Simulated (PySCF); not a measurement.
# C5H11FOSi: runs on many settings, part 2 of 2

PySCF 2.14.0. Atoms count from 0. The steps go on from the part before.

## 4. NMR shieldings: revPBE/6-31G

Job settings and geometry (Å):

```
{"job": {"kind": "nmr", "xc": "revPBE", "basis": "6-31G", "pop": true, "scf": {"aux": "def2-qzvpp-jkfit", "guess": "sap"}}, "charge": 0, "multiplicity": 1}
C     -0.335633    -1.295709    -1.646209
C     -0.437079    -0.987683    -0.360116
C     -1.754613    -0.516574     0.197819
C     -1.679100     0.928134     0.679060
F     -1.381837     1.769340    -0.370291
Si     1.060381    -1.049980     0.808268
O      1.686187     0.422286     1.089516
C      2.109449     1.387179     0.169176
H     -1.172172    -1.229954    -2.326859
H      0.593404    -1.629915    -2.077909
H     -2.536074    -0.594853    -0.562511
H     -2.034955    -1.133377     1.054305
H     -0.888511     1.064647     1.421845
H     -2.639656     1.266752     1.081699
H      2.042369    -1.951175     0.197964
H      0.684798    -1.386624     2.175893
H      2.979692     1.034104    -0.388320
H      1.312855     1.628408    -0.537889
H      2.380692     2.284245     0.726984
```

Level: GIAO revPBE/6-31G NMR shielding, non-relativistic, gas phase.

Log:

```text
final grid: 149872 points
cycle   1  E = -644.7855835182  dE =  1.334e+01  |g| = 5.767e+00  |ddm| = 2.597e+01
cycle   2  E = -612.6261509414  dE =  3.216e+01  |g| = 9.298e+00  |ddm| = 2.954e+01
cycle   3  E = -655.8143734804  dE = -4.319e+01  |g| = 3.933e+00  |ddm| = 1.627e+01
cycle   4  E = -659.9310680598  dE = -4.117e+00  |g| = 2.120e+00  |ddm| = 6.730e+00
cycle   5  E = -661.1574525181  dE = -1.226e+00  |g| = 8.479e-01  |ddm| = 4.082e+00
cycle   6  E = -661.2818617564  dE = -1.244e-01  |g| = 5.964e-01  |ddm| = 1.708e+00
cycle   7  E = -661.3430301907  dE = -6.117e-02  |g| = 2.140e-01  |ddm| = 7.174e-01
cycle   8  E = -661.3548727532  dE = -1.184e-02  |g| = 9.866e-02  |ddm| = 2.730e-01
cycle   9  E = -661.3555350377  dE = -6.623e-04  |g| = 6.915e-02  |ddm| = 1.155e-01
cycle  10  E = -661.3566136200  dE = -1.079e-03  |g| = 3.746e-02  |ddm| = 1.097e-01
cycle  11  E = -661.3569424529  dE = -3.288e-04  |g| = 6.643e-03  |ddm| = 4.201e-02
cycle  12  E = -661.3569569869  dE = -1.453e-05  |g| = 1.066e-03  |ddm| = 1.213e-02
cycle  13  E = -661.3569573102  dE = -3.232e-07  |g| = 2.833e-04  |ddm| = 2.153e-03
cycle  14  E = -661.3569573320  dE = -2.183e-08  |g| = 9.147e-05  |ddm| = 3.862e-04
cycle  15  E = -661.3569573341  dE = -2.112e-09  |g| = 2.785e-05  |ddm| = 1.258e-04
cycle  16  E = -661.3569573341  dE = -3.888e-11  |g| = 2.431e-05  |ddm| = 6.382e-05
converged SCF energy = -661.3569573341

GIAO shielding tensors (ppm)
atom      isotropic    diamagn.    paramagn.     s11        s22        s33       span
  0 C       69.630     256.195    -186.564    -25.533     78.703    155.721    181.254
  1 C       61.055     257.856    -196.801    -26.690     36.209    173.645    200.335
  2 C      150.932     245.763     -94.832    142.258    144.812    165.725     23.466
  3 C      115.318     241.499    -126.181     82.963     99.698    163.293     80.329
  4 F      404.605     473.830     -69.225    370.118    405.844    437.852     67.733
  5 Si     415.871     881.654    -465.783    390.345    399.210    458.057     67.712
  6 O      319.783     398.492     -78.709    231.477    344.019    383.855    152.378
  7 C      145.037     243.429     -98.392    117.916    124.532    192.661     74.745
  8 H       26.683      31.608      -4.925     23.780     26.311     29.958      6.178
  9 H       27.111      31.800      -4.688     24.400     25.726     31.207      6.806
 10 H       30.202      31.177      -0.975     26.650     29.475     34.481      7.831
 11 H       30.365      30.055       0.310     26.988     29.084     35.022      8.034
 12 H       27.559      29.034      -1.476     25.691     27.265     29.720      4.028
 13 H       28.121      29.078      -0.957     23.992     27.667     32.705      8.713
 14 H       27.722      30.580      -2.857     23.549     26.048     33.570     10.021
 15 H       27.671      30.757      -3.086     24.262     25.597     33.154      8.891
 16 H       29.451      29.152       0.299     25.270     26.983     36.101     10.831
 17 H       29.102      29.079       0.022     24.056     29.567     33.682      9.627
 18 H       28.771      29.104      -0.333     24.745     26.333     35.235     10.490
```

Run time: 24 s. Hardware: 1 thread of Arm Neoverse V2, shared host; peak memory 0.55 GiB.

Shifts follow as δ = σ(reference) − σ, with reference shieldings (ppm) from runs at the same level and on the same kind of geometry: 1H TMS 33.08, 13C TMS 197.2, 29Si TMS 423.8, 19F CFCl3 137.4, 17O H2O 314.1. The references are single molecules in the gas phase, so shifts against H2O, NH3, PH3, H3PO4 or CFCl3 are not on the usual liquid scales and can be off by tens of ppm. Atoms listed in one row are averaged.

```csv
atoms,environment,σ (ppm),δ (ppm)
C1,fully substituted alkene carbon,61.1,136.1
C0,terminal =CH2 carbon,69.6,127.5
C3,sp3 CH2 bonded to F,115.3,81.8
C7,methyl carbon bonded to O,145.0,52.1
C2,allylic sp3 CH2,150.9,46.2
H8,hydrogen on a terminal =CH2 carbon,26.68,6.39
H9,hydrogen on a terminal =CH2 carbon,27.11,5.96
"H14, H15","hydrogen on a silicon bonded to C, O",27.70,5.38
"H12, H13",hydrogen on an sp3 CH2 bonded to F,27.84,5.24
"H16, H17, H18",hydrogen on a methyl carbon bonded to O,29.11,3.97
"H10, H11",hydrogen on an allylic sp3 CH2,30.28,2.79
F4,fluorine on an sp3 carbon,404.6,-267.2
Si5,"silicon bonded to C, O, 2 H",415.9,8.0
O6,"oxygen bonded to C, Si",319.8,-5.7
```

Charges from the same density, by scheme (e):

```csv
atoms,Mulliken,IAO,Hirshfeld,ESP fit
C0,-0.30,-0.28,-0.08,-0.42
C1,-0.18,-0.24,-0.08,-0.01
C2,-0.37,-0.28,-0.05,-0.23
C3,0.01,0.00,0.04,0.34
F4,-0.32,-0.30,-0.12,-0.27
Si5,0.85,0.80,0.36,0.53
O6,-0.68,-0.57,-0.24,-0.44
C7,-0.19,-0.24,-0.01,-0.09
```

Mayer bond orders: C0–C1 1.90, C1–C2 0.97, C2–C3 0.93, C3–F4 0.86, C1–Si5 0.77, Si5–O6 0.79, O6–C7 0.84.

## 5. J couplings: PBE0/cc-pVDZ

Same as in step 4 but for these lines:

```diff
@@ -1,2 +1,2 @@
-{"job": {"kind": "nmr", "xc": "revPBE", "basis": "6-31G", "pop": true, "scf": {"aux": "def2-qzvpp-jkfit", "guess": "sap"}}, "charge": 0, "multiplicity": 1}
+{"job": {"kind": "j", "xc": "PBE0", "basis": "cc-pVDZ", "scf": {"diis": false, "max_cycle": 70}}, "charge": 0, "multiplicity": 1}
 C     -0.335633    -1.295709    -1.646209
```

With the program's defaults for keys left out, this is: PBE0/cc-pVDZ indirect spin-spin coupling, non-relativistic, gas phase.

Log:

```text
final grid: 149872 points
cycle   1  E = -661.0537874983  dE =  8.910e-01  |g| = 7.861e-01  |ddm| = 7.741e+00
cycle   2  E = -660.9027818086  dE =  1.510e-01  |g| = 1.197e+00  |ddm| = 2.589e+00
cycle   3  E = -660.6478748088  dE =  2.549e-01  |g| = 1.696e+00  |ddm| = 3.540e+00
cycle   4  E = -658.6395171805  dE =  2.008e+00  |g| = 3.278e+00  |ddm| = 6.222e+00
cycle   5  E = -653.1583922631  dE =  5.481e+00  |g| = 5.232e+00  |ddm| = 1.153e+01
cycle   6  E = -595.2519800562  dE =  5.791e+01  |g| = 1.025e+01  |ddm| = 3.492e+01
cycle   7  E = -423.8018736026  dE =  1.715e+02  |g| = 1.837e+01  |ddm| = 7.955e+01
cycle   8  E = -388.9314560277  dE =  3.487e+01  |g| = 1.620e+01  |ddm| = 9.814e+01
cycle   9  E = -203.8990876842  dE =  1.850e+02  |g| = 1.948e+01  |ddm| = 1.503e+02
cycle  10  E = -225.4198155465  dE = -2.152e+01  |g| = 1.595e+01  |ddm| = 1.660e+02
[... 50 cycles left out ...]
cycle  61  E = -208.2147428260  dE =  1.623e+01  |g| = 1.614e+01  |ddm| = 1.730e+02
cycle  62  E = -224.4484143613  dE = -1.623e+01  |g| = 1.603e+01  |ddm| = 1.730e+02
cycle  63  E = -208.2147428260  dE =  1.623e+01  |g| = 1.614e+01  |ddm| = 1.730e+02
cycle  64  E = -224.4484143613  dE = -1.623e+01  |g| = 1.603e+01  |ddm| = 1.730e+02
cycle  65  E = -208.2147428260  dE =  1.623e+01  |g| = 1.614e+01  |ddm| = 1.730e+02
cycle  66  E = -224.4484143613  dE = -1.623e+01  |g| = 1.603e+01  |ddm| = 1.730e+02
cycle  67  E = -208.2147428260  dE =  1.623e+01  |g| = 1.614e+01  |ddm| = 1.730e+02
cycle  68  E = -224.4484143613  dE = -1.623e+01  |g| = 1.603e+01  |ddm| = 1.730e+02
cycle  69  E = -208.2147428260  dE =  1.623e+01  |g| = 1.614e+01  |ddm| = 1.730e+02
cycle  70  E = -224.4484143613  dE = -1.623e+01  |g| = 1.603e+01  |ddm| = 1.730e+02
SCF not converged, last energy = -224.4484143613
```

Wall time 79 s (1 thread of Arm Neoverse V2, shared host); peak memory 0.76 GiB.

Why it failed: The SCF swings between two densities 16.23 Eh apart: plain iteration without DIIS overshoots. The remedy is to turn DIIS on. Numbers printed on the way are no properties of the molecule.

## 6. NMR shieldings: PBE0/IGLO-II

Same as in step 5 but for these lines:

```diff
@@ -1,2 +1,2 @@
-{"job": {"kind": "j", "xc": "PBE0", "basis": "cc-pVDZ", "scf": {"diis": false, "max_cycle": 70}}, "charge": 0, "multiplicity": 1}
+{"job": {"kind": "nmr", "xc": "PBE0", "basis": "IGLO-II", "pop": false, "scf": {"max_cycle": 74}}, "charge": -2, "multiplicity": 1}
 C     -0.335633    -1.295709    -1.646209
```

Level: GIAO PBE0/IGLO-II NMR shielding, non-relativistic, gas phase.

Log:

```text
final grid: 149872 points
cycle   1  E = -660.5307751592  dE =  1.422e+00  |g| = 1.261e+00  |ddm| = 3.633e+00
cycle   2  E = -657.1211747468  dE =  3.410e+00  |g| = 3.038e+00  |ddm| = 2.806e+01
cycle   3  E = -660.8372014080  dE = -3.716e+00  |g| = 6.352e-01  |ddm| = 2.763e+01
cycle   4  E = -660.9480357032  dE = -1.108e-01  |g| = 3.417e-01  |ddm| = 7.747e+00
cycle   5  E = -660.9665176349  dE = -1.848e-02  |g| = 1.612e-01  |ddm| = 2.957e+00
cycle   6  E = -660.9753558162  dE = -8.838e-03  |g| = 7.040e-02  |ddm| = 2.667e+00
cycle   7  E = -660.9772496365  dE = -1.894e-03  |g| = 2.699e-02  |ddm| = 1.056e+00
cycle   8  E = -660.9774824752  dE = -2.328e-04  |g| = 9.397e-03  |ddm| = 3.307e-01
cycle   9  E = -660.9775098134  dE = -2.734e-05  |g| = 2.544e-03  |ddm| = 9.410e-02
cycle  10  E = -660.9775135080  dE = -3.695e-06  |g| = 1.439e-03  |ddm| = 5.390e-02
cycle  11  E = -660.9775145672  dE = -1.059e-06  |g| = 4.591e-04  |ddm| = 2.007e-02
cycle  12  E = -660.9775150694  dE = -5.022e-07  |g| = 2.508e-04  |ddm| = 2.749e-02
cycle  13  E = -660.9775151299  dE = -6.047e-08  |g| = 1.807e-04  |ddm| = 9.153e-03
cycle  14  E = -660.9775151410  dE = -1.114e-08  |g| = 4.795e-05  |ddm| = 1.680e-03
cycle  15  E = -660.9775151452  dE = -4.200e-09  |g| = 5.231e-05  |ddm| = 3.146e-03
cycle  16  E = -660.9775151459  dE = -6.698e-10  |g| = 2.485e-05  |ddm| = 6.427e-04
converged SCF energy = -660.9775151459

GIAO shielding tensors (ppm)
atom      isotropic    diamagn.    paramagn.     s11        s22        s33       span
  0 C      156.817     247.582     -90.765      8.440     96.849    365.161    356.721
  1 C       38.632     251.395    -212.763    -79.041     31.859    163.077    242.118
  2 C      133.456     244.011    -110.555    110.558    135.821    153.988     43.430
  3 C       93.259     236.250    -142.991     31.316     66.463    181.998    150.681
  4 F      445.775     475.671     -29.896    389.892    445.196    502.235    112.343
  5 Si     413.985     881.321    -467.336    150.744    418.894    672.318    521.574
  6 O      281.917     398.697    -116.781    207.120    288.899    349.731    142.611
  7 C      163.387     236.655     -73.268    126.010    171.359    192.791     66.781
  8 H       30.775      34.859      -4.084     20.889     29.861     41.575     20.686
  9 H       24.681      33.596      -8.915     11.106     24.787     38.148     27.042
 10 H       32.345      32.143       0.203     31.491     31.567     33.978      2.487
 11 H       29.063      30.307      -1.244     17.761     29.877     39.550     21.789
 12 H       27.173      31.188      -4.015     24.323     26.186     31.010      6.688
 13 H       27.635      28.463      -0.828     22.286     28.030     32.589     10.303
 14 H       20.756      31.649     -10.893     13.495     20.602     28.170     14.675
 15 H       27.526      31.923      -4.397     20.823     25.132     36.623     15.800
 16 H       25.563      30.957      -5.395     11.924     27.582     37.182     25.258
 17 H       32.910      29.363       3.547     28.428     33.429     36.873      8.445
 18 H       28.180      30.913      -2.733     16.998     27.114     40.428     23.430
```

Wall time 51 s (1 thread of Arm Neoverse V2, shared host); peak memory 0.96 GiB.

It converged, yet the result is unsound: the charge was changed to -2, at the geometry of the original. Its HOMO lies at 7.54 eV, against -5.92 eV in step 4 (revPBE/6-31G); above zero, the added electrons are held by the basis alone.

## 7. Summary of results

What follows sums up all 2 parts.

| quantity | value |
| --- | --- |
| lowest singlet (KT3/6-31++G**) | 5.13 eV (242 nm), f = 0.002 |
| brightest single state of those computed | state 5, 6.15 eV, f = 0.063 |
| lowest triplet | 4.22 eV |
| potential on the surface of density 0.002 e/bohr³, 1st and 99th percentile | -1.13 V and 0.93 V |
| largest coupling of the table (wB97X-D/def2-SVPD) | 1J(C,F) C3–F4, -258.8 Hz |
| 13C shifts against TMS (revPBE/6-31G) | 136.1, 127.5, 81.8, 52.1, 46.2 ppm |
| 1H shifts against TMS (revPBE/6-31G, means over atoms taken as alike) | 6.39, 5.96, 5.38, 5.24, 3.97, 2.79 ppm |
| 19F shifts against CFCl3 (revPBE/6-31G) | -267.2 ppm |
| 29Si shifts against TMS (revPBE/6-31G) | 8.0 ppm |
| 17O shifts against H2O (revPBE/6-31G) | -5.7 ppm |
| property runs in this session | 5, of which 1 failed and 1 gave unsound results |

In words: Single values in the summary come from the first sound run of each kind (KT3/6-31++G**; wB97X-D/def2-SVPD; revPBE/6-31G), which need not be the best level. The lowest singlet, at 5.13 eV, is HOMO→LUMO 0.90, HOMO−1→LUMO 0.09 and is weak; of the 6 states computed, the strongest absorption comes from state 5 at 6.15 eV. The lowest triplet lies 0.92 eV below the lowest singlet (triplets in Tamm-Dancoff, singlets in full TDDFT). At KT3/6-31++G**, counted by nearest atom on the grid, the HOMO lies on O6 47 %; C1 12 %, the LUMO on C0, C1 about 24 % each; Si5 9 %. In the run at wB97X-D/def2-SVPD, the largest coupling of the table is C3–F4, -258.8 Hz, of which the Fermi-contact term gives -302.0 Hz. Couplings across rotatable bonds belong to this one conformer; where others are populated, the observed values are averages. At revPBE/6-31G: Shielding is most anisotropic at C1 (span 200 ppm, paramagnetic term -197 ppm). Couplings from bases without tight functions are rough.
